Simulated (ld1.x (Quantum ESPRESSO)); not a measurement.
# Gold: generating and testing a TM potential

Aim: build the potential from the settings below, then test how well it stands in for the atom: other configurations, scattering, ghost states and the plane-wave cutoff that it needs.

Program: ld1.x (Quantum ESPRESSO) 7.5. Reference atom: LDA (PW92), scalar-relativistic, spherical and spin-unpolarised. All values are calculated.

### Step 1. Starting point

Typed settings, in words:

```
element                        : gold (Au, Z = 79)
type                           : norm-conserving Troullier–Martins (Kleinman–Bylander form)
frozen core                    : [Kr] 4d10
valence charge                 : 33
reference configuration        : 4f14 5s2 5p6 5d10 6s1 6p0
partial waves                  : 5s (bound): rc 1.50 bohr; 5p (bound): rc 1.25 bohr; 4f (bound): rc 0.80 bohr; 5d (bound): rc 1.20 bohr
occupied shells without a wave : 6s
local potential                : the d channel
core correction                : a·sin(br)/r model core, default radius (core density twice the valence density)
```

### Step 2. Generation

Input file Au.in:

```
 &input
   title='Au', zed=79., rel=1, dft='PW', iswitch=3,
   config='[Xe] 4f14 5d10 6s1 6p0',
   nld=4, rlderiv=1.65, eminld=-10.0, emaxld=5.0, deld=0.04
 /
 &inputp
   pseudotype=2, tm=.true., lloc=2,
   nlcc=.true.,
   file_pseudopw='Au.UPF', file_wfcaegen='ae.wfc', file_wfcncgen='nc.wfc', file_beta='beta', file_chi='chi'
 /
4
5S  1  0   2.00   0.00  1.50  1.50  0.0
5P  2  1   6.00   0.00  1.25  1.25  0.0
4F  4  3  14.00   0.00  0.80  0.80  0.0
5D  3  2  10.00   0.00  1.20  1.20  0.0
 &test
   configts(1)='4f14 5s2 5p6 5d10 6s1 6p0'
 /
```

Command:

```bash
ld1.x < Au.in > Au.out
```

The output, Au.out (without the banner and most projector matrices):

```text
     Program LD1 v.7.5
     --------------------------- All-electron run ----------------------------

     Au
     scalar relativistic calculation

     atomic number is 79.00
     dft =PW   lsd =0 sic =0 latt =0  beta=0.20 tr2=1.0E-14
     Exchange-correlation= PW
                           (   1   4   0   0   0   0   0)
     mesh =1279 r(mesh) = 100.03820 a.u. xmin = -7.00 dx = 0.01250
     1 Ry =  13.60569312 eV, c = 137.03599908

     n l     nl                  e(Ry)          e(Ha)          e(eV)
     1 0     1S 1( 2.00)     -5933.0776     -2966.5388    -80723.6326
     2 0     2S 1( 2.00)     -1046.9154      -523.4577    -14244.0102
     2 1     2P 1( 6.00)      -905.3116      -452.6558    -12317.3925
     3 0     3S 1( 2.00)      -247.0738      -123.5369     -3361.6107
     3 1     3P 1( 6.00)      -206.0129      -103.0064     -2802.9481
     4 0     4S 1( 2.00)       -53.5786       -26.7893      -728.9746
     4 1     4P 1( 6.00)       -40.1122       -20.0561      -545.7540
     3 2     3D 1(10.00)      -162.1069       -81.0534     -2205.5763
     5 0     5S 1( 2.00)        -7.9950        -3.9975      -108.7775
     5 1     5P 1( 6.00)        -4.4144        -2.2072       -60.0606
     4 2     4D 1(10.00)       -23.9508       -11.9754      -325.8666
     4 3     4F 1(14.00)        -5.9962        -2.9981       -81.5821
     5 2     5D 1(10.00)        -0.5230        -0.2615        -7.1158
     6 0     6S 1( 1.00)        -0.4471        -0.2235        -6.0828
     6 1     6P 1( 0.00)        -0.0648        -0.0324        -0.8820

     final scf error:  8.4E-15 reached in  42 iterations

     Etot =  -38002.725966 Ry,  -19001.362983 Ha, -517053.427329 eV

     Ekin =   42520.844689 Ry,   21260.422345 Ha,  578525.564175 eV
     Encl =  -94590.573415 Ry,  -47295.286707 Ha,-1286970.314209 eV
     Eh   =   14770.611465 Ry,    7385.305732 Ha,  200964.406832 eV
     Exc  =    -703.608706 Ry,    -351.804353 Ha,   -9573.084126 eV

     normalization and overlap integrals

     s(1S/1S) =  1.000000  <r> =   0.0169  <r2> =    0.0004  r(max) =   0.0104
     s(2S/2S) =  1.000000  <r> =   0.0712  <r2> =    0.0060  r(max) =   0.0604
     s(2P/2P) =  1.000000  <r> =   0.0643  <r2> =    0.0050  r(max) =   0.0501
     s(3S/3S) =  1.000000  <r> =   0.1840  <r2> =    0.0387  r(max) =   0.1704
     s(3P/3P) =  1.000000  <r> =   0.1852  <r2> =    0.0398  r(max) =   0.1683
     s(4S/4S) =  1.000000  <r> =   0.4073  <r2> =    0.1872  r(max) =   0.3841
     s(4P/4P) =  1.000000  <r> =   0.4339  <r2> =    0.2140  r(max) =   0.4038
     s(3D/3D) =  1.000000  <r> =   0.1677  <r2> =    0.0329  r(max) =   0.1378
     s(5S/5S) =  1.000000  <r> =   0.9258  <r2> =    0.9621  r(max) =   0.8441
     s(5P/5P) =  1.000000  <r> =   1.0720  <r2> =    1.3018  r(max) =   0.9565
     s(4D/4D) =  1.000000  <r> =   0.4586  <r2> =    0.2431  r(max) =   0.4088
     s(4F/4F) =  1.000000  <r> =   0.4987  <r2> =    0.3016  r(max) =   0.3746
     s(5D/5D) =  1.000000  <r> =   1.6213  <r2> =    3.1909  r(max) =   1.2129
     s(6S/6S) =  1.000000  <r> =   2.8370  <r2> =    9.2741  r(max) =   2.3234
     s(6P/6P) =  1.000000  <r> =   4.7729  <r2> =   27.6395  r(max) =   3.5098

     ------------------------ End of All-electron run ------------------------

     --------------------- Generating NC pseudopotential ---------------------

      Generating local pot.: lloc=2, matching radius rcloc =   1.2000

      Computing core charge for nlcc:

       r > 0.27 : true rho core
       r < 0.27 : rho core = a sin(br)/r    a= 239.77  b=   8.41

      Integrated core pseudo-charge :  26.31

      Wfc   5S  rcut= 1.500  Using Troullier-Martins method

      Wfc   5P  rcut= 1.259  Using Troullier-Martins method

      Wfc   4F  rcut= 0.803  Using Troullier-Martins method

     ------------------- End of pseudopotential generation -------------------

     [... the all-electron block is printed once more ...]


     Computing logarithmic derivative in   1.64760
     Computing logarithmic derivative in   1.64760
     Computing the partial wave expansion
     R is outside the sphere for l=    0 j= 0.00
     R is outside the sphere for l=    1 j= 0.00
       no projector for channel:   2
     R is outside the sphere for l=    3 j= 0.00

     ---------------------- Testing the pseudopotential ----------------------

     Au
     scalar relativistic calculation

     atomic number is 79.00   valence charge is 33.00
     dft =PW   lsd =0 sic =0 latt =0  beta=0.20 tr2=1.0E-14
     mesh =1279 r(mesh) = 100.03820 xmin = -7.00 dx = 0.01250

     n l     nl             e AE (Ry)        e PS (Ry)    De AE-PS (Ry)
     4 3     4F   1(14.00)       -5.99617       -5.99625        0.00007
     1 0     5S   1( 2.00)       -7.99500       -7.99499       -0.00001
     2 1     5P   1( 6.00)       -4.41437       -4.41443        0.00005
     3 2     5D   1(10.00)       -0.52300       -0.52296       -0.00004
     2 0     6S   1( 1.00)       -0.44708       -0.40650       -0.04058  !
     3 1     6P   1( 0.00)       -0.06483       -0.05871       -0.00612  !

     eps = 5.4E-15  iter = 19

     Etot =  -38002.725966 Ry,  -19001.362983 Ha, -517053.427329 eV
     Etotps = -1268.896408 Ry,    -634.448204 Ha,  -17264.215126 eV

     Ekin =    1196.473828 Ry,     598.236914 Ha,   16278.855735 eV
     Encl =   -2269.365414 Ry,   -1134.682707 Ha,  -30876.289407 eV
     Ehrt =    1026.024291 Ry,     513.012145 Ha,   13959.771634 eV
     Ecxc =    -233.176039 Ry,    -116.588019 Ha,   -3172.521627 eV
     (Ecc =    -124.723777 Ry,     -62.361889 Ha,   -1696.953441 eV)
     Epseu=    -988.853074 Ry,    -494.426537 Ha,  -13454.031462 eV

     ---------------------- End of pseudopotential test ----------------------
```

Wall time 3.4 s (1 thread of Neoverse-V1, shared host). This counts the later configuration tests of the new file too.

Partial waves on a coarse radial grid (AE all-electron, PS pseudo):

```
r (bohr)    5d AE   5d PS
   0.075   0.2329  0.0010
   0.150   0.1846  0.0081
   0.225  -0.1446  0.0266
   0.300  -0.3719  0.0603
   0.375  -0.4016  0.1112
   0.450  -0.2856  0.1793
   0.525  -0.0972  0.2621
   0.600   0.1100  0.3554
   0.675   0.3045  0.4538
   0.750   0.4711  0.5511
   0.825   0.6047  0.6413
   0.900   0.7055  0.7190
   0.975   0.7768  0.7804
   1.050   0.8231  0.8236
   1.125   0.8490  0.8490
   1.200   0.8584  0.8584
   1.275   0.8554  0.8554
   1.350   0.8428  0.8428
   1.425   0.8233  0.8233
   1.500   0.7988  0.7988
   1.575   0.7709  0.7709
   1.650   0.7408  0.7408
   1.725   0.7095  0.7095
   1.800   0.6778  0.6778
   1.875   0.6460  0.6460
   1.950   0.6146  0.6146
```

(Part 1 of 2 ends here.)
